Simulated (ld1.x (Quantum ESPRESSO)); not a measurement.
# Gd: generating and testing an ultrasoft potential

Do these settings give a usable potential? It is generated, then checked for transferability, scattering, ghosts and hardness.

The numbers are computed with ld1.x (Quantum ESPRESSO) 7.5 (PBE, scalar-relativistic, spin-unpolarised reference atom).

## Step 1: Starting point

Typed settings, in words:

```
element                 : gadolinium (Gd, Z = 64)
type                    : ultrasoft
frozen core             : [Kr] 4d10
valence charge          : 18
reference configuration : 4f7 5s2 5p6 5d1 6s2 6p0
partial waves           : 5s (bound): rcut 1.95, rcutus 2.15 bohr; 6s (bound): rcut 1.95, rcutus 2.15 bohr; 5p (bound): rcut 2.05, rcutus 2.50 bohr; 6p (bound, empty): rcut 2.05, rcutus 2.50 bohr; 5d (bound): rcut 2.60, rcutus 3.45 bohr; 5d channel at 2.85 Ry: rcut 2.60, rcutus 3.45 bohr; 4f (bound): rcut 1.40, rcutus 1.55 bohr; 4f channel at -0.3 Ry: rcut 1.40, rcutus 1.55 bohr
local potential         : all-electron potential smoothed inside 1.70 bohr (lloc = -1)
core correction         : a·sin(br)/r model core inside 0.80 bohr
augmentation charge     : PSQ, radius 1.45 bohr
```

The outer shells as boxes (Hund's rule for the drawing; the calculation is spin-unpolarised):

```
[Kr] core
4d [↑↓][↑↓][↑↓][↑↓][↑↓]
4f [↑ ][↑ ][↑ ][↑ ][↑ ][↑ ][↑ ]
5s [↑↓]
5p [↑↓][↑↓][↑↓]
5d [↑ ][  ][  ][  ][  ]
6s [↑↓]
6p [  ][  ][  ]
```

An earlier all-electron run gives the scale for the radii.

All-electron outer shells of the reference configuration (PBE, scalar-relativistic, ld1.x):

```
shell  level (eV)  outermost node (bohr)  outermost maximum (bohr)
   4p     -276.39                   0.29                      0.54
   4d     -147.72                   0.27                      0.56
   5s      -49.74                   0.65                      1.20
   5p      -27.26                   0.70                      1.35
   4f       -8.70                      –                      0.56
   6s       -4.13                   1.60                      3.37
   5d       -2.53                   0.79                      1.95
   6p       -1.33                   1.93                      4.55
```

## Step 2: Generating the potential

File Gd.in:

```
 &input
   title='Gd', zed=64., rel=1, dft='PBE', iswitch=3,
   config='[Xe] 4f7 5d1 6s2 6p0',
   nld=4, rlderiv=3.75, eminld=-6.0, emaxld=5.0, deld=0.02
 /
 &inputp
   pseudotype=3, tm=.true., lloc=-1, rcloc=1.70,
   nlcc=.true., rcore=0.80,
   which_augfun='PSQ', rmatch_augfun=1.45,
   file_pseudopw='Gd.UPF', file_wfcaegen='ae.wfc', file_wfcncgen='nc.wfc', file_beta='beta', file_chi='chi', file_wfcusgen='us.wfc'
 /
8
5S  1  0   2.00   0.00  1.95  2.15  0.0
6S  2  0   2.00   0.00  1.95  2.15  0.0
5P  2  1   6.00   0.00  2.05  2.50  0.0
6P  3  1   0.00   0.00  2.05  2.50  0.0
5D  3  2   1.00   0.00  2.60  3.45  0.0
5D  3  2   0.00   2.85  2.60  3.45  0.0
4F  4  3   7.00   0.00  1.40  1.55  0.0
4F  4  3   0.00  -0.30  1.40  1.55  0.0
 &test
   configts(1)='4f7 5s2 5p6 5d1 6s2 6p0'
 /
```

On the command line:

```console
$ ld1.x < Gd.in > Gd.out
```

What the program wrote to Gd.out (without the banner and most projector matrices):

```text
     Program LD1 v.7.5
     --------------------------- All-electron run ----------------------------

     Gd
     scalar relativistic calculation

     atomic number is 64.00
     dft =PBE   lsd =0 sic =0 latt =0  beta=0.20 tr2=1.0E-14
     Exchange-correlation= PBE
                           (   1   4   3   4   0   0   0)
     mesh =1263 r(mesh) = 101.10069 a.u. xmin = -7.00 dx = 0.01250
     1 Ry =  13.60569312 eV, c = 137.03599908

     n l     nl                  e(Ry)          e(Ha)          e(eV)
     1 0     1S 1( 2.00)     -3682.6465     -1841.3232    -50104.9578
     2 0     2S 1( 2.00)      -608.0523      -304.0261     -8272.9725
     2 1     2P 1( 6.00)      -541.0631      -270.5315     -7361.5380
     3 0     3S 1( 2.00)      -134.8010       -67.4005     -1834.0609
     3 1     3P 1( 6.00)      -114.0520       -57.0260     -1551.7563
     4 0     4S 1( 2.00)       -27.1531       -13.5766      -369.4372
     4 1     4P 1( 6.00)       -20.3145       -10.1572      -276.3922
     3 2     3D 1(10.00)       -86.6770       -43.3385     -1179.3013
     5 0     5S 1( 2.00)        -3.6558        -1.8279       -49.7402
     5 1     5P 1( 6.00)        -2.0039        -1.0019       -27.2641
     4 2     4D 1(10.00)       -10.8571        -5.4285      -147.7178
     4 3     4F 1( 7.00)        -0.6392        -0.3196        -8.6969
     5 2     5D 1( 1.00)        -0.1862        -0.0931        -2.5327
     6 0     6S 1( 2.00)        -0.3032        -0.1516        -4.1258
     6 1     6P 1( 0.00)        -0.0980        -0.0490        -1.3329

     final scf error:  4.0E-15 reached in  34 iterations

     Etot =  -22542.247590 Ry,  -11271.123795 Ha, -306702.903007 eV

     Ekin =   24207.990307 Ry,   12103.995153 Ha,  329366.487240 eV
     Encl =  -54990.239645 Ry,  -27495.119823 Ha, -748180.325376 eV
     Eh   =    8737.032733 Ry,    4368.516366 Ha,  118873.386168 eV
     Exc  =    -497.030984 Ry,    -248.515492 Ha,   -6762.451039 eV

     normalization and overlap integrals

     s(1S/1S) =  1.000000  <r> =   0.0219  <r2> =    0.0007  r(max) =   0.0140
     s(2S/2S) =  1.000000  <r> =   0.0933  <r2> =    0.0103  r(max) =   0.0794
     s(2P/2P) =  1.000000  <r> =   0.0824  <r2> =    0.0083  r(max) =   0.0642
     s(3S/3S) =  1.000000  <r> =   0.2444  <r2> =    0.0682  r(max) =   0.2239
     s(3P/3P) =  1.000000  <r> =   0.2430  <r2> =    0.0684  r(max) =   0.2212
     s(4S/4S) =  1.000000  <r> =   0.5528  <r2> =    0.3448  r(max) =   0.5174
     s(4P/4P) =  1.000000  <r> =   0.5851  <r2> =    0.3893  r(max) =   0.5372
     s(3D/3D) =  1.000000  <r> =   0.2212  <r2> =    0.0575  r(max) =   0.1811
     s(5S/5S) =  1.000000  <r> =   1.3324  <r2> =    1.9970  r(max) =   1.1956
     s(5P/5P) =  1.000000  <r> =   1.5609  <r2> =    2.7695  r(max) =   1.3547
     s(4D/4D) =  1.000000  <r> =   0.6359  <r2> =    0.4690  r(max) =   0.5577
     s(4F/4F) =  1.000000  <r> =   0.8661  <r2> =    0.9898  r(max) =   0.5647
     s(5D/5D) =  1.000000  <r> =   2.8481  <r2> =   10.0759  r(max) =   1.9467
     s(6S/6S) =  1.000000  <r> =   3.9903  <r2> =   18.1072  r(max) =   3.3741
     s(6P/6P) =  1.000000  <r> =   5.6409  <r2> =   36.7719  r(max) =   4.5545

     ------------------------ End of All-electron run ------------------------

     --------------------- Generating US pseudopotential ---------------------

      Generating local potential from pseudized AE potential:
      Matching radius rcloc =   1.7000

      Local pseudo, rcloc= 1.718 Estimated cut-off energy=     8.48 Ry

      Computing core charge for nlcc:

       r > 0.80 : true rho core
       r < 0.80 : rho core = a sin(br)/r    a=  45.35  b=   3.28

      Integrated core pseudo-charge :  14.96
      Wfc-us  5S rcutus= 2.151  Estimated cut-off energy=    11.95 Ry
      Wfc-us  6S rcutus= 2.151  Estimated cut-off energy=    24.05 Ry
      Wfc-us  5P rcutus= 2.500  Estimated cut-off energy=    13.71 Ry
      Wfc-us  6P rcutus= 2.500  Estimated cut-off energy=    25.36 Ry
      Wfc-us  5D rcutus= 3.459  Estimated cut-off energy=     9.66 Ry
      Wfc-us  5D rcutus= 3.459  Estimated cut-off energy=    11.43 Ry
      Wfc-us  4F rcutus= 1.554  Estimated cut-off energy=    66.33 Ry
      Wfc-us  4F rcutus= 1.554  Estimated cut-off energy=    74.03 Ry

     Q pseudized with Bessel functions
     Expected ecutrho=     414.2504 due to l1=  3   l2=  3

     ------------------- End of pseudopotential generation -------------------

     [... the all-electron block is printed once more ...]


     Computing logarithmic derivative in   3.75237
     Computing logarithmic derivative in   3.75237
     Computing the partial wave expansion
     R is outside the sphere for l=    0 j= 0.00
     R is outside the sphere for l=    0 j= 0.00
     R is outside the sphere for l=    1 j= 0.00
     R is outside the sphere for l=    1 j= 0.00
     R is outside the sphere for l=    2 j= 0.00
     R is outside the sphere for l=    2 j= 0.00
     R is outside the sphere for l=    3 j= 0.00
     R is outside the sphere for l=    3 j= 0.00

     ---------------------- Testing the pseudopotential ----------------------

     Gd
     scalar relativistic calculation

     atomic number is 64.00   valence charge is 18.00
     dft =PBE   lsd =0 sic =0 latt =0  beta=0.20 tr2=1.0E-14
     mesh =1263 r(mesh) = 101.10069 xmin = -7.00 dx = 0.01250

     n l     nl             e AE (Ry)        e PS (Ry)    De AE-PS (Ry)
     4 3     4F   1( 7.00)       -0.63921       -0.63916       -0.00005
     1 0     5S   1( 2.00)       -3.65584       -3.65580       -0.00004
     2 1     5P   1( 6.00)       -2.00387       -2.00384       -0.00003
     3 2     5D   1( 1.00)       -0.18615       -0.18614       -0.00001
     2 0     6S   1( 2.00)       -0.30324       -0.30323       -0.00001
     3 1     6P   1( 0.00)       -0.09796       -0.09796       -0.00000

     eps = 5.0E-15  iter =  8

     Etot =  -22542.247590 Ry,  -11271.123795 Ha, -306702.903007 eV
     Etotps =  -265.450450 Ry,    -132.725225 Ha,   -3611.637366 eV

     Ekin =      47.447951 Ry,      23.723976 Ha,     645.562265 eV
     Encl =    -511.626591 Ry,    -255.813296 Ha,   -6961.034394 eV
     Ehrt =     205.523863 Ry,     102.761931 Ha,    2796.294608 eV
     Ecxc =     -73.559036 Ry,     -36.779518 Ha,   -1000.821668 eV
     (Ecc =     -39.542652 Ry,     -19.771326 Ha,    -538.005190 eV)
     Epseu=      66.763363 Ry,      33.381681 Ha,     908.361824 eV

     ---------------------- End of pseudopotential test ----------------------
```

Wall time 2 s (1 thread of Neoverse-V1, shared host). (Generation and the later configuration tests together.)

Partial waves on a coarse radial grid (AE all-electron, PS pseudo):

```
r (bohr)    6s AE    6s PS    5d AE   5d PS
   0.173  -0.1100  -0.2060   0.1499  0.0009
   0.345   0.1089  -0.3782  -0.1621  0.0067
   0.518   0.1252  -0.4933  -0.2553  0.0217
   0.690  -0.0599  -0.5371  -0.1172  0.0488
   0.862  -0.2112  -0.5115   0.0847  0.0889
   1.035  -0.2627  -0.4290   0.2697  0.1418
   1.208  -0.2290  -0.3096   0.4122  0.2046
   1.380  -0.1434  -0.1753   0.5106  0.2727
   1.553  -0.0332  -0.0413   0.5728  0.3420
   1.725   0.0810   0.0810   0.6062  0.4065
   1.898   0.1890   0.1897   0.6192  0.4623
   2.070   0.2836   0.2836   0.6176  0.5053
   2.242   0.3631   0.3631   0.6062  0.5336
   2.415   0.4278   0.4278   0.5885  0.5472
   2.588   0.4782   0.4782   0.5669  0.5471
   2.760   0.5154   0.5154   0.5433  0.5359
   2.932   0.5415   0.5415   0.5187  0.5170
   3.105   0.5580   0.5580   0.4937  0.4936
   3.278   0.5662   0.5662   0.4687  0.4688
   3.450   0.5673   0.5673   0.4442  0.4442
   3.623   0.5625   0.5625   0.4200  0.4200
   3.795   0.5528   0.5528   0.3965  0.3965
   3.968   0.5391   0.5391   0.3736  0.3736
   4.140   0.5221   0.5221   0.3515  0.3515
   4.312   0.5028   0.5028   0.3302  0.3302
   4.485   0.4816   0.4816   0.3097  0.3097
```

## Step 3: Transferability test

File Gd.test.in:

```
 &input
   title='Gd', zed=64., rel=1, dft='PBE', iswitch=2,
   config='[Xe] 4f7 5d1 6s2 6p0'
 /
 &test
   file_pseudo='Gd.UPF', nconf=8,
   configts(1)='4f7 5s2 5p6 5d1 6s2 6p0',
   configts(2)='4f7 5s2 5p6 5d1 6s1 6p0',
   configts(3)='4f7 5s2 5p6 5d1 6s0 6p0',
   configts(4)='4f7 5s2 5p6 5d0 6s0 6p0',
   configts(5)='4f8 5s2 5p6 5d0 6s2 6p0',
   configts(6)='4f6 5s2 5p6 5d2 6s1 6p0',
   configts(7)='4f7 5s2 5p6 5d2 6s0 6p0',
   configts(8)='4f8 5s2 5p6 5d0 6s1 6p0'
 /
```

On the command line:

```console
$ ld1.x < Gd.test.in > Gd.test.out
```

Gd.test.out, the pseudopotential blocks:

```text
     ---------------------- Testing the pseudopotential ----------------------

     Gd
     scalar relativistic calculation

     atomic number is 64.00   valence charge is 18.00
     dft =PBE   lsd =0 sic =0 latt =0  beta=0.20 tr2=1.0E-14
     mesh =1263 r(mesh) = 101.10069 xmin = -7.00 dx = 0.01250

     n l     nl             e AE (Ry)        e PS (Ry)    De AE-PS (Ry)
     4 3     4F   1( 7.00)       -0.63921       -0.63916       -0.00005
     1 0     5S   1( 2.00)       -3.65584       -3.65580       -0.00004
     2 1     5P   1( 6.00)       -2.00387       -2.00384       -0.00003
     3 2     5D   1( 1.00)       -0.18615       -0.18614       -0.00001
     2 0     6S   1( 2.00)       -0.30324       -0.30323       -0.00001
     3 1     6P   1( 0.00)       -0.09796       -0.09796       -0.00000

     eps = 6.1E-15  iter =  8

     Etot =  -22542.247590 Ry,  -11271.123795 Ha, -306702.903008 eV
     Etotps =  -265.450450 Ry,    -132.725225 Ha,   -3611.637366 eV

     Ekin =      47.447951 Ry,      23.723976 Ha,     645.562265 eV
     Encl =    -511.626591 Ry,    -255.813296 Ha,   -6961.034394 eV
     Ehrt =     205.523863 Ry,     102.761931 Ha,    2796.294607 eV
     Ecxc =     -73.559036 Ry,     -36.779518 Ha,   -1000.821668 eV
     (Ecc =     -39.542652 Ry,     -19.771326 Ha,    -538.005190 eV)
     Epseu=      66.763363 Ry,      33.381681 Ha,     908.361824 eV

     ---------------------- End of pseudopotential test ----------------------

     ---------------------- Testing the pseudopotential ----------------------

     Gd
     scalar relativistic calculation

     atomic number is 64.00   valence charge is 18.00
     dft =PBE   lsd =0 sic =0 latt =0  beta=0.20 tr2=1.0E-14
     mesh =1263 r(mesh) = 101.10069 xmin = -7.00 dx = 0.01250

     n l     nl             e AE (Ry)        e PS (Ry)    De AE-PS (Ry)
     4 3     4F   1( 7.00)       -1.10470       -1.10478        0.00008
     1 0     5S   1( 2.00)       -4.12176       -4.12179        0.00003
     2 1     5P   1( 6.00)       -2.46922       -2.46907       -0.00015
     3 2     5D   1( 1.00)       -0.61762       -0.61746       -0.00016
     2 0     6S   1( 1.00)       -0.68174       -0.68170       -0.00003
     3 1     6P   1( 0.00)       -0.42135       -0.42134       -0.00001

     eps = 3.7E-15  iter = 15

     Etot =  -22541.759205 Ry,  -11270.879602 Ha, -306696.258189 eV
     Etotps =  -264.961938 Ry,    -132.480969 Ha,   -3604.990818 eV
     dEtot_ae =       0.488385 Ry
     dEtot_ps =       0.488512 Ry,   Delta E=      -0.000127 Ry

     Ekin =      46.729906 Ry,      23.364953 Ha,     635.792766 eV
     Encl =    -503.240264 Ry,    -251.620132 Ha,   -6846.932597 eV
     Ehrt =     197.457053 Ry,      98.728527 Ha,    2686.540071 eV
     Ecxc =     -73.264867 Ry,     -36.632434 Ha,    -996.819303 eV
     (Ecc =     -39.542652 Ry,     -19.771326 Ha,    -538.005190 eV)
     Epseu=      67.356234 Ry,      33.678117 Ha,     916.428245 eV

     ---------------------- End of pseudopotential test ----------------------

     ---------------------- Testing the pseudopotential ----------------------

     Gd
     scalar relativistic calculation

     atomic number is 64.00   valence charge is 18.00
     dft =PBE   lsd =0 sic =0 latt =0  beta=0.20 tr2=1.0E-14
     mesh =1263 r(mesh) = 101.10069 xmin = -7.00 dx = 0.01250

     n l     nl             e AE (Ry)        e PS (Ry)    De AE-PS (Ry)
     4 3     4F   1( 7.00)       -1.65115       -1.65183        0.00069
     1 0     5S   1( 2.00)       -4.66838       -4.66838       -0.00001
     2 1     5P   1( 6.00)       -3.01217       -3.01172       -0.00045
     3 2     5D   1( 1.00)       -1.11556       -1.11520       -0.00037
     2 0     6S   1( 0.00)       -1.10492       -1.10487       -0.00005
     3 1     6P   1( 0.00)       -0.78877       -0.78888        0.00010

     eps = 4.2E-15  iter = 36

     Etot =  -22540.869868 Ry,  -11270.434934 Ha, -306684.158152 eV
     Etotps =  -264.072409 Ry,    -132.036204 Ha,   -3592.888152 eV
     dEtot_ae =       1.377721 Ry
     dEtot_ps =       1.378042 Ry,   Delta E=      -0.000320 Ry

     Ekin =      45.496102 Ry,      22.748051 Ha,     619.006000 eV
     Encl =    -493.375576 Ry,    -246.687788 Ha,   -6712.716680 eV
     Ehrt =     188.485654 Ry,      94.242827 Ha,    2564.477973 eV
     Ecxc =     -72.949409 Ry,     -36.474705 Ha,    -992.527273 eV
     (Ecc =     -39.542652 Ry,     -19.771326 Ha,    -538.005190 eV)
     Epseu=      68.270820 Ry,      34.135410 Ha,     928.871827 eV

     ---------------------- End of pseudopotential test ----------------------
```

5 tests gave no usable energy difference (4f7 5s2 5p6 5d0 6s0 6p0; 4f8 5s2 5p6 5d0 6s2 6p0; 4f6 5s2 5p6 5d2 6s1 6p0; 4f7 5s2 5p6 5d2 6s0 6p0; others); the test run stopped with "negative rho".

Energies count from the reference configuration 4f7 5s2 5p6 5d1 6s2 6p0; the error is all-electron less pseudo.

```tsv
valence configuration	charge	ΔE all-electron (eV)	error AE − PS (meV)
4f7 5s2 5p6 5d1 6s1 6p0	+1	6.645	-1.7
4f7 5s2 5p6 5d1 6s0 6p0	+2	18.745	-4.4
```

## Step 4: Does it scatter like the atom?

Taken from the files of the generation run. The phase is arctan(r·u′/u) with u = r·R, unwrapped, with energies in Ry. A pole is an energy at which the radial function vanishes at the test radius. The pseudo phase is shifted by a multiple of π to meet the all-electron one at the reference energy. Levels narrower than the energy grid can be missing from the poles. Left out: p, where the overlap operator is not positive , so their phases aren't trusted. The last column is the largest difference on the grid between −1 and +1 Ry.

| channel | radius (bohr) | reference (Ry) | poles AE | poles PS | window around the reference with phases within 0.05 rad (Ry) | largest difference near zero (rad) |
| --- | --- | --- | --- | --- | --- | --- |
| s | 3.75 | -0.30 | -3.65, 0.69 | -3.65, 0.69, 4.80 | below 5.0 | 0.000 |
| d | 3.75 | -0.19 | 0.08, 3.08 | 0.08, 3.08 | below 1.2 | 0.011 |
| f | 3.75 | -0.64 | -0.63, 2.04 | -0.63, 2.04 | below 3.5 | 0.000 |

Phases (rad) along the scan:

```
E (Ry)    d AE    d PS    f AE    f PS
 -6.00   1.461   1.461   1.465   1.465
 -5.48   1.456   1.456   1.461   1.461
 -4.96   1.450   1.450   1.456   1.456
 -4.44   1.443   1.443   1.450   1.450
 -3.92   1.434   1.434   1.442   1.442
 -3.40   1.424   1.424   1.434   1.434
 -2.88   1.411   1.410   1.424   1.424
 -2.36   1.393   1.392   1.411   1.411
 -1.84   1.366   1.366   1.393   1.393
 -1.32   1.323   1.322   1.369   1.369
 -0.80   1.220   1.219   1.324   1.324
 -0.28   0.024   0.022  -1.863  -1.863
  0.24  -1.679  -1.682  -2.010  -2.010
  0.76  -1.938  -1.949  -2.689  -2.689
  1.28  -2.939  -3.010  -4.333  -4.333
  1.80  -4.354  -4.363  -4.647  -4.647
  2.32  -4.590  -4.591  -4.778  -4.777
  2.84  -4.682  -4.682  -4.921  -4.920
  3.36  -4.744  -4.744  -5.488  -5.467
  3.88  -4.803  -4.808  -7.446  -7.432
  4.40  -4.890  -4.916  -7.714  -7.709
  4.92  -5.127  -5.423  -7.800  -7.796
```

## Step 5: Cutoff and ghost test in a Bessel basis

A separate test, outside the generator: the pseudo-atom's Hamiltonian at the reference potential is diagonalised in spherical Bessel functions j_l(qr) that vanish at 20 bohr, with q² up to the cutoff.

No cutoffs are read. The overlap operator is not positive in p (lowest eigenvalue -0.141), so the test is not defined there. The ghost test is not conclusive.

## Step 6: What came out

| quantity | value |
| --- | --- |
| cutoffs | not determined |
| bound ghosts | not determined |
| largest test error (AE − PS) | -4.4 meV, for 4f7 5s2 5p6 5d1 6s0 6p0 (5 tests unsolved) |
| largest phase difference near zero energy, channels read | 0.011 rad |
| lowest eigenvalue of the overlap (Bessel basis) | -0.141 (p) |
| density cutoff estimated by the generator | 414 Ry |

What this shows: The overlap operator is not positive definite in p, so a plane-wave run would break down once the basis is large enough. By total energies transferability is very good where solved: the largest error is 4.4 meV on 18.7 eV, for 4f7 5s2 5p6 5d1 6s0 6p0. The test run broke off, so later configurations gave nothing; the verdict rests on few tests. No cutoffs are read. Ghosts could not be judged. Near zero energy the phases of the channels with partial waves that could be evaluated agree within 0.011 rad.
